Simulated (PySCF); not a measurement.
# WF₃⁻: structure of the singlet

Where does singlet WF₃⁻ go from a trigonal planar start, is the end point a minimum, and what are its modes, charges and moments?

Computed with PySCF 2.14.0. Level: PBE0, basis W def2-SVPD with ECP60, F def2-SVPD, scalar-relativistic core potentials, no spin–orbit coupling, density fitting.

4 atoms, charge -1, spin multiplicity 1.

Bond lengths: W1–F2 2.010 Å, W1–F3 2.010 Å, W1–F4 2.010 Å. Angles: F2–W1–F3 120.0°, F2–W1–F4 120.0°, F3–W1–F4 120.0°.

```xyz
4
charge -1 multiplicity 1
W     0.0000    0.0000    0.0000
F     2.0100    0.0000    0.0000
F    -1.0050    1.7407    0.0000
F    -1.0050   -1.7407    0.0000
```

| quantity | value |
| --- | --- |
| minimum | broken-symmetry (Ms = 0), C2v |
| geometry | W–F 1.885 Å, W–F 1.936 Å (×2); F–W–F 79.3°, F–W–F 140.4° (×2) |
| wavenumbers (cm⁻¹) | 48, 92, 270, 494, 600, 629 |
| dipole moment (centre of mass) | 1.95 D |
| highest occupied, lowest empty level (either spin) | -0.11, 3.37 eV |
| polar-tensor charge of W1 | +0.64 e |
| zero-point energy | 12.8 kJ/mol |
| entropy at 298.15 K | 328.5 J/(mol K) |
| ⟨S²⟩ | 0.931 |

In words: The trigonal planar start (D3h) ends in a minimum of C2v symmetry. The determinant is spin-contaminated (⟨S²⟩ = 0.93 against 0.00), so it is no pure spin state. The strongest infrared band lies at 629 cm⁻¹ (stretch). Only this shape and spin were tried, so other structures or states may lie lower. The determinant is spin-contaminated (⟨S²⟩ = 0.93, pure value 0.00). The SCF density has lower symmetry than the nuclear frame. Spin–orbit coupling, left out here, can matter for elements this heavy.

Q: Write an input and a launch command for the first run that leads to these results.

A: The one that was run. It is one of several that fit.

The steps below are one call of a driver around PySCF. For each, scf.py gives the equivalent set-up of the SCF; relaxations use the driver's own optimiser. After this first run the driver tries any further starts and a stability analysis.

scf.py

```python
from pyscf import gto, scf, dft
mol = gto.M(atom='''
W      0.000000     0.000000     0.000000
F      2.010000     0.000000     0.000000
F     -1.005000     1.740700     0.000000
F     -1.005000    -1.740700     0.000000''',
    basis={'W': 'def2-SVPD', 'F': 'def2-SVPD'},
    ecp={'W': 'def2-SVPD'},
    charge=-1, spin=0)
mf = dft.RKS(mol, xc='PBE0')
mf.grids.atom_grid = (50, 194)
aux = {'W': 'def2-universal-JKFIT', 'F': 'def2-universal-JKFIT'}
mf = mf.density_fit(auxbasis=aux)
mf.conv_tol = 1e-08
mf.diis_space = 10
mf.max_cycle = 60
mf.init_guess = 'minao'
mf.verbose = 4
mf.kernel()
```

Command:

```bash
OMP_NUM_THREADS=2 python axn.py task.json out
```

Cost: 7 of the runs behind this (PySCF; inputs of 4 atoms) needed 2.4 s to 2.1 min of wall time each (median 24 s), on 2 threads (processor not recorded).
